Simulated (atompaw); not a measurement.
# A PAW (atompaw) potential for Tb, from input to tests

Aim: build the potential from the settings below, then test how well it stands in for the atom: scattering, ghost states and the plane-wave cutoff that it needs.

Method: atompaw 4.2.0.5, PBE, scalar-relativistic.

### Step 1. Settings

Typed settings, in words:

```json
{
  "element": "terbium (Tb, Z = 65)",
  "type": "PAW",
  "frozen core": "[Kr] 4d10",
  "valence charge": "19",
  "reference configuration": "4f9 5s2 5p6 5d0 6s2 6p0",
  "partial waves": "5s (bound): rc 1.90 bohr; 6s (bound): rc 3.00 bohr; 5p (bound): rc 2.20 bohr; 6p (bound, empty): rc 3.00 bohr; 5d (bound, empty): rc 3.00 bohr; 5d channel at 0.9 Ry: rc 3.00 bohr; 4f (bound): rc 1.30 bohr; 4f channel at 3.3 Ry: rc 1.30 bohr",
  "local potential": "vpsmatchnc scheme with l = 4 at 0.5 Ry, radius 2.30 bohr",
  "core correction": "smooth core density matched at 2.90 bohr",
  "augmentation charge": "sinc compensation charge, radius 2.85 bohr; PAW radius 3.00 bohr; waves and projectors: custom polynom2 7 10 vanderbiltortho"
}
```

### Step 2. The generation run

Tb.input reads:

```
Tb 65
GGA-PBE scalarrelativistic loggrid 2001 logderivrange -5 5 251
6 6 5 4 0 0
6 1 0
5 2 0
4 3 9
0 0 0
c
c
c
c
v
v
c
c
c
v
v
c
c
v
v
3
3.00 2.85 2.30 2.90
n
n
y
0.9
n
y
3.3
n
custom polynom2 7 10 vanderbiltortho sinc
4 0.5 vpsmatchnc
1.90
3.00
2.20
3.00
3.00
3.00
1.30
1.30
PWSCFOUT
UPFDX 0.0125d0 UPFXMIN -7.d0 UPFZMESH 65.d0
END
```

Command:

```bash
$ atompaw < Tb.input > Tb.log
```

What the program wrote to the file Tb (summary file):

```text
 Completed calculations for Tb (AE)

 Exchange-correlation type: GGA, Perdew-Burke-Ernzerhof

 Radial integration grid is logarithmic 
 r0 =   1.0423744E-04 h =   6.7754336E-03   n =      2001 rmax =   8.0000000E+01

 Scalar relativistic calculation

 AEatom converged in  58 iterations
   nz     =  65.00
   delta  =       9.145073385115E-16

 All Electron Orbital energies:         
  n  l      occupancy      energy
  1  0      2.0000000E+00 -3.8118062E+03
  2  0      2.0000000E+00 -6.3187098E+02
  3  0      2.0000000E+00 -1.4014536E+02
  4  0      2.0000000E+00 -2.7755876E+01
  5  0      2.0000000E+00 -3.4901363E+00
  6  0      2.0000000E+00 -2.7233835E-01
  2  1      6.0000000E+00 -5.6142856E+02
  3  1      6.0000000E+00 -1.1842544E+02
  4  1      6.0000000E+00 -2.0606711E+01
  5  1      6.0000000E+00 -1.8250620E+00
  6  1      0.0000000E+00 -8.6159048E-02
  3  2      1.0000000E+01 -9.0144457E+01
  4  2      1.0000000E+01 -1.0798504E+01
  5  2      0.0000000E+00 -9.5636024E-02
  4  3      9.0000000E+00 -2.2280400E-01

 Total energy
   Total                    :   -23417.88200940418756

 ---
 Completed calculations for Tb (SC)

 Exchange-correlation type: GGA, Perdew-Burke-Ernzerhof

 Radial integration grid is logarithmic 
 r0 =   1.0423744E-04 h =   6.7754336E-03   n =      2001 rmax =   8.0000000E+01

 Scalar relativistic calculation

 SCatom converged in   3 iterations
   nz     =  65.00
   delta  =       8.711775967900E-17

 Valence Electron Orbital energies:         
  n  l      occupancy      energy
   5  0      2.0000000E+00 -3.4901363E+00
   6  0      2.0000000E+00 -2.7233835E-01
   5  1      6.0000000E+00 -1.8250620E+00
   6  1      0.0000000E+00 -8.6159043E-02
   5  2      0.0000000E+00 -9.5636020E-02
   4  3      9.0000000E+00 -2.2280400E-01

 Total energy
   Total                    :   -23417.88200940626120
   Valence                  :     -728.45692943277641

 PAW parameters: 
       lmax =            3
         rc =    3.0122384962349251     
        irc =         1517
   rc_shape =    2.8533053461695808     
    rc_vloc =    2.3127357099681336     
    rc_core =    2.9118980767636002     
   Vloc: VPS match (norm-conservation) with l= 4;e=   5.0000E-01
   Projector type: improved polynomial pseudization + Vanderbilt ortho.
   Sinc^2 compensation charge shape zeroed at   2.8533E+00

 Number of basis functions     8
 No.   n  nodes  l      Energy         Cp coeff         Occ
  1    5    4    0   -0.3490136E+01  0.2221393E+00  0.2000000E+01
  2    6    5    0   -0.2723384E+00  0.4114242E+01  0.2000000E+01
  3    5    3    1   -0.1825062E+01  0.8999085E+00  0.6000000E+01
  4    6    4    1   -0.8615904E-01  0.2478703E+02  0.0000000E+00
  5    5    2    2   -0.9563602E-01 -0.5672468E+01  0.0000000E+00
  6  999    3    2    0.9000000E+00 -0.3201461E+00  0.0000000E+00
  7    4    0    3   -0.2228040E+00 -0.5420020E+02  0.9000000E+01
  8  999    1    3    0.3300000E+01  0.4981877E-01  0.0000000E+00

 Eigenvalues of overlap operator (in the basis of projectors):
    1        1.12420140E-02
    2        1.97460667E-01
    3        6.24387431E-01
    4        9.26980546E-01
    5        1.10092535E+02
    6        8.62626104E+02
    7        6.94597265E+03
    8        3.70869784E+08

 Orbital leakage outside PAW augmentation regions
   orb  is_core?  %out_of_sphere
   1 0    T           0.00
   2 0    T           0.00
   3 0    T           0.00
   4 0    T           0.00
   5 0    F           0.29
   6 0    F          78.06
   2 1    T          -0.00
   3 1    T           0.00
   4 1    T           0.00
   5 1    F           2.00
   6 1    F          94.54
   3 2    T           0.00
   4 2    T           0.00
   5 2    F          50.62
   4 3    F           1.07

 Summary of PAW energies
   Total valence energy     :   -728.45691387681234
   Smooth energy            :    -15.25075693916723
   One center               :   -713.20615693764512
   Smooth kinetic           :     40.44954390520972
   Vloc energy              :    -44.24336338872877
   Smooth exch-corr         :    -12.84173507817749
   One-center xc            :   -498.89374019424679
```

It took 19 s on 1 thread of Intel Xeon Gold 6455B, shared host.

Partial waves on a coarse radial grid (AE all-electron, PS pseudo):

```csv
r (bohr),6s AE,6s PS
0.115,-0.0274,0.0156
0.231,-0.0597,0.0313
0.346,0.1095,0.0471
0.462,0.1431,0.0632
0.577,0.0531,0.0795
0.692,-0.0699,0.0961
0.808,-0.1713,0.1133
0.923,-0.2299,0.1308
1.038,-0.2469,0.1489
1.154,-0.2298,0.1677
1.269,-0.1881,0.1870
1.385,-0.1299,0.2071
1.500,-0.0632,0.2279
1.615,0.0070,0.2494
1.731,0.0777,0.2720
1.846,0.1449,0.2951
1.962,0.2082,0.3192
2.077,0.2654,0.3437
2.192,0.3168,0.3688
2.308,0.3625,0.3943
2.423,0.4019,0.4194
2.538,0.4357,0.4440
2.654,0.4644,0.4675
2.769,0.4880,0.4888
2.885,0.5074,0.5074
3.000,0.5225,0.5225
```

### Step 3. Does it scatter like the atom?

Taken from the files of the generation run. The phase is arctan(r·u′/u) with u = r·R, unwrapped, with energies in Ry. A pole is an energy at which the radial function vanishes at the test radius. The pseudo phase is shifted by a multiple of π to meet the all-electron one at the reference energy. Levels narrower than the energy grid can be missing from the poles. The last column is the largest difference on the grid between −1 and +1 Ry.

| channel | radius (bohr) | reference (Ry) | poles AE | poles PS | window around the reference with phases within 0.05 rad (Ry) | largest difference near zero (rad) |
| --- | --- | --- | --- | --- | --- | --- |
| s | 3.01 | -0.27 | -3.45, 2.18 | -3.45, 0.66, 3.07 | below 0.0 | 2.451 |
| p | 3.01 | -0.09 | -1.70, 3.44 | -1.70, 1.23 | below 0.4 | 0.857 |
| d | 3.01 | -0.10 | 0.64 | 0.64, 4.82 | below 2.5 | 0.000 |
| f | 3.01 | -0.22 | -0.19, 3.32 | -0.19, 3.32 | the whole range | 0.000 |

Phases (rad) along the scan:

```csv
E (Ry),s AE,s PS,f AE,f PS
-5.00,1.404,1.401,1.431,1.431
-4.52,1.391,1.387,1.425,1.425
-4.04,1.368,1.364,1.418,1.418
-3.56,1.068,1.056,1.409,1.409
-3.08,-1.753,-1.757,1.400,1.400
-2.60,-1.791,-1.797,1.388,1.388
-2.12,-1.829,-1.835,1.373,1.373
-1.64,-1.881,-1.889,1.353,1.353
-1.16,-1.968,-1.976,1.326,1.326
-0.68,-2.151,-2.157,1.279,1.279
-0.20,-2.707,-2.708,-1.540,-1.540
0.28,-3.904,-4.036,-1.929,-1.929
0.76,-4.399,-5.011,-2.099,-2.099
1.24,-4.570,-7.450,-2.574,-2.574
1.72,-4.657,-7.675,-3.819,-3.818
2.20,-4.715,-7.764,-4.400,-4.400
2.68,-4.760,-7.819,-4.590,-4.590
3.16,-4.804,-7.861,-4.687,-4.687
3.64,-4.852,-7.898,-4.757,-4.757
4.12,-4.918,-7.936,-4.824,-4.823
4.60,-5.031,-7.981,-4.910,-4.910
```

### Step 4. Plane-wave convergence, by spherical Bessel functions

This step uses the generator's waves and projectors in a separate script. Basis: spherical Bessel functions vanishing at 20 bohr, q² up to the cutoff; potential fixed at the reference.

Even at 400 Ry an occupied level stays 17 mRy from its reference, so no cutoffs are read. The ghost test is not conclusive.

### Step 5. Results

| quantity | value |
| --- | --- |
| cutoffs | not determined |
| bound ghosts | not determined |
| largest phase difference near zero energy, channels read | 2.451 rad |
| lowest eigenvalue of the overlap (Bessel basis) | 0.316 (s) |
| share of valence orbitals outside the PAW sphere | 5s 0 %, 6s 78 %, 5p 2 %, 6p 95 %, 5d 51 %, 4f 1 % |
| UPF file | written |

Even at 400 Ry an occupied level stays 17 mRy from its reference, so no cutoffs are read. Ghosts could not be judged. Of the channels read, s scatters worst near zero energy, by up to 2.45 rad. In the p channel the atom's pole at 3.44 Ry sits lower, at 1.23 Ry, in the pseudo curve. The pseudo curves have a pole with no partner nearby in the atom's: s at 0.66 Ry. At positive energy that is a spurious or a displaced resonance.
